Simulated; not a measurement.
# C2H5ClGe: atomisation energy

How much energy holds C2H5ClGe together? Wanted for C2H5ClGe: an atomisation energy. SMILES: C=[CH][GeH2][Cl].

Program: an electronic-structure code, driven from Python. Level of theory: MP2/def2-SVP. These are calculated values, not measurements.

**1. Starting point**

Bond lengths: C1–C2 1.270 Å, C2–Ge3 1.924 Å, Ge3–Cl4 2.064 Å, C1–H5 1.111 Å, C1–H6 1.136 Å, C2–H7 1.109 Å, Ge3–H8 1.582 Å, Ge3–H9 1.604 Å. Angles: C1–C2–Ge3 120.9°, C1–C2–H7 119.1°, Ge3–C2–H7 120.0°, C2–C1–H5 123.6°, C2–C1–H6 123.0°, H5–C1–H6 113.3°, C2–Ge3–Cl4 110.1°, C2–Ge3–H8 107.0°, C2–Ge3–H9 108.7°, Cl4–Ge3–H8 111.1°, Cl4–Ge3–H9 111.9°, H8–Ge3–H9 107.8°.

No structure file is read: the coordinates are typed or built in the script.

**2. The script**

c2h5clge.py

```python
# -*- coding: utf-8 -*-
'''Energy to split C2H5ClGe into its atoms.'''

from collections import Counter

import dft as az
from ase import Atoms


def total_energy(molecule, charge=0, unpaired=0):
    calc = (
        molecule.calculation()
        .basis(gaussian='def2-SVP')
        .correlation('MP2')
    )
    if charge:
        calc = calc.charge(charge)
    if unpaired:
        calc = calc.spin('collinear', total=unpaired)
    report = calc.run(threads=1).report
    if report['published_state_doubts']:
        print('  doubts:', report['published_state_doubts'])
    return report['free_energy_ev']

atoms = Atoms(['C', 'C', 'Ge', 'Cl', 'H', 'H', 'H', 'H', 'H'], positions=[
    [0.0554, 1.3789, -0.6258],
    [0.6146, 0.2512, -0.4571],
    [-0.1823, -1.0879, 0.672],
    [-2.0229, -1.6447, -0.0765],
    [0.452, 2.1671, -1.3017],
    [-0.936, 1.6561, -0.1464],
    [1.5874, 0.0531, -0.9507],
    [0.8146, -2.3154, 0.7066],
    [-0.2943, -0.5046, 2.1625],
])
c2h5clge = az.Crystal.molecule_from_ase(atoms)

# unpaired electrons of the ground-state atoms
unpaired = {'C': 2, 'Ge': 2, 'Cl': 1, 'H': 1}
counts = Counter(site.symbol for site in c2h5clge.cartesian_sites)
atom_energy = {s: total_energy(az.Crystal.molecule().atom(s, (0, 0, 0)), 0, unpaired[s]) for s in counts}
whole = total_energy(c2h5clge, 0, 0)
for s, e in atom_energy.items():
    print(f'{s:2s} x{counts[s]}  {e:14.5f} eV')
print(f'C2H5ClGe: {whole:.5f} eV')
split = sum(counts[s] * e for s, e in atom_energy.items()) - whole
print(f'atomisation energy (no zero-point term): {23.060548 * split:.1f} kcal/mol, {split / sum(counts.values()):.3f} eV an atom')
```

**3. The calls as engine input**

The engine receives this input (first run):

```yaml
crystal:
  periodic: [false, false, false]
  atoms:
    - { symbol: C, position_ang: [0.0, 0.0, 0.0] }
basis:
  gaussian:
    orbitals: def2-SVP
magnetization:
  spin_polarized: true
  initial_magnetization: 2.0
correlation:
  method: mp2
```

**4. The run**

Launch:

```console
python c2h5clge.py
```

The log of the run:

```text
C  x2     -1025.74186 eV
Ge x1    -56469.87034 eV
Cl x1    -12501.67929 eV
H  x5       -13.58606 eV
C2H5ClGe: -71121.73023 eV
atomisation energy (no zero-point term): 709.5 kcal/mol, 3.419 eV an atom
```

It took 2.9 s on 1 thread of Arm Neoverse V1, shared host; peak memory 0.27 GiB.

**5. Inputs of later runs**

The engine's inputs for some of the other runs:

Run 3, against run 1:

```diff
@@ -4 +4 @@
-    - { symbol: C, position_ang: [0.0, 0.0, 0.0] }
+    - { symbol: Cl, position_ang: [0.0, 0.0, 0.0] }
@@ -10 +10 @@
-  initial_magnetization: 2.0
+  initial_magnetization: 1.0
```

Run 4, against run 1:

```diff
@@ -4 +4 @@
-    - { symbol: C, position_ang: [0.0, 0.0, 0.0] }
+    - { symbol: H, position_ang: [0.0, 0.0, 0.0] }
@@ -10 +10 @@
-  initial_magnetization: 2.0
+  initial_magnetization: 1.0
```

Run 5, against run 1:

```diff
@@ -4 +4,9 @@
-    - { symbol: C, position_ang: [0.0, 0.0, 0.0] }
+    - { symbol: C, position_ang: [0.0554, 1.3789, -0.6258] }
+    - { symbol: C, position_ang: [0.6146, 0.2512, -0.4571] }
+    - { symbol: Ge, position_ang: [-0.1823, -1.0879, 0.672] }
+    - { symbol: Cl, position_ang: [-2.0229, -1.6447, -0.0765] }
+    - { symbol: H, position_ang: [0.452, 2.1671, -1.3017] }
+    - { symbol: H, position_ang: [-0.936, 1.6561, -0.1464] }
+    - { symbol: H, position_ang: [1.5874, 0.0531, -0.9507] }
+    - { symbol: H, position_ang: [0.8146, -2.3154, 0.7066] }
+    - { symbol: H, position_ang: [-0.2943, -0.5046, 2.1625] }
@@ -8,3 +15,0 @@
-magnetization:
-  spin_polarized: true
-  initial_magnetization: 2.0
```

**6. Run by run**

From the records of these 5 runs:

| run | system | unpaired or total moment | energy (eV) | <S²> | iterations in all | CPU time (s) |
| --- | --- | --- | --- | --- | --- | --- |
| 1 | C | 2 | -1025.7419 | 2.01 | 30 | 0.04 |
| 2 | Ge | 2 | -56469.8703 | 2.01 | 27 | 0.19 |
| 3 | Cl | 1 | -12501.6793 | 0.76 | 38 | 0.06 |
| 4 | H | 1 | -13.5861 | 0.75 | 8 | 0.01 |
| 5 | C2H5ClGe | not set | -71121.7302 | 0.00 | 11 | 2 |

Totals carry meaning only in balanced differences at one level of theory.

**7. Outcome**

| quantity | value |
| --- | --- |
| atomisation energy, no zero point | 709.5 kcal/mol |
| runs compared | 5 |

Zero-point motion and spin-orbit terms of the atoms are left out, and both would lower it. 709.5 kcal/mol from the electronic energies, without the zero-point term. Notes:
- The geometry is a force-field or estimated start, not a minimum of this method, and the basis set is short of its limit. All parts are taken at fixed geometry, without zero-point energy.
- In double-zeta sets correlated atomisation energies come out some 10 to 15 % low.
